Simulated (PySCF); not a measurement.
# C3N3Yb (Yb(NC)3): the cost of one run

Method: PBE, Yb lcecp-1-SVP with ECP59, N def2-SVP, C def2-SVP; scalar-relativistic core potentials, no spin–orbit coupling; program: PySCF 2.14.0.

4 further runs of the same task are left out: 1 for a known fault of the program, 3 that didn't finish.

### Step 1. The system as given

7 atoms, charge 0, spin multiplicity 1.

Bond lengths: Yb1–N2 2.156 Å, Yb1–N4 2.156 Å, Yb1–N6 2.156 Å, N2–C3 1.200 Å, N4–C5 1.200 Å, N6–C7 1.200 Å. Angles: N2–Yb1–N4 120.0°, N2–Yb1–N6 120.0°, N4–Yb1–N6 120.0°, Yb1–N2–C3 180.0°, Yb1–N4–C5 180.0°, Yb1–N6–C7 180.0°.

Coordinates:

| atom | x (Å) | y (Å) | z (Å) |
| --- | --- | --- | --- |
| Yb1 | 0.0000 | 0.0000 | 0.0000 |
| N2 | 2.1563 | 0.0000 | 0.0000 |
| C3 | 3.3560 | 0.0000 | 0.0000 |
| N4 | -1.0781 | 1.8674 | 0.0000 |
| C5 | -1.6780 | 2.9064 | 0.0000 |
| N6 | -1.0782 | -1.8674 | 0.0000 |
| C7 | -1.6780 | -2.9064 | 0.0000 |

Formal oxidation states: Yb +3. Each metal's 13 4f electrons lie in its core potential, so multiplicities, spins and levels count the valence alone. An earlier session relaxed this geometry at PBE, Yb lcecp-1-SVP with ECP59, N def2-SVP, C def2-SVP (singlet, point group D3h).

Its energy there is -317.455348 Eh.

### Step 2. Atoms moved at random, σ = 0.15 Å

run.py (the lines that set the calculation) reads:

```python
mol = gto.M(atom='''
Yb     0.19706    -0.32637    -0.16664
N      2.13609     0.06243    -0.02050
C      3.37405     0.09945     0.05166
N     -1.06669     2.11070     0.04707
C     -1.79854     2.72514    -0.10399
N     -1.06687    -1.66070     0.07912
C     -1.77510    -3.01065     0.11329''',
    basis={'Yb': 'lcecp-1-SVP', 'N': 'def2-SVP', 'C': 'def2-SVP'},
    ecp={'Yb': 'lcecp-1-SVP'},
    charge=0, spin=0)
mf = dft.RKS(mol, xc='PBE')
mf.grids.atom_grid = (50, 194)  # f atoms: unpruned, at least (60, 302)
mf = mf.density_fit()  # fitting sets: Yb AutoAux, N def2-universal-JKFIT, C def2-universal-JKFIT
mf.conv_tol = 1e-08; mf.max_cycle = 55
mf.kernel(dm0)  # dm0: the density of the relaxed state
```

Started as:

```console
> OMP_NUM_THREADS=2 python run.py
```

**Question.** How long does this run take on 2 threads of Arm Neoverse V2, shared host?

About 9.9 s.
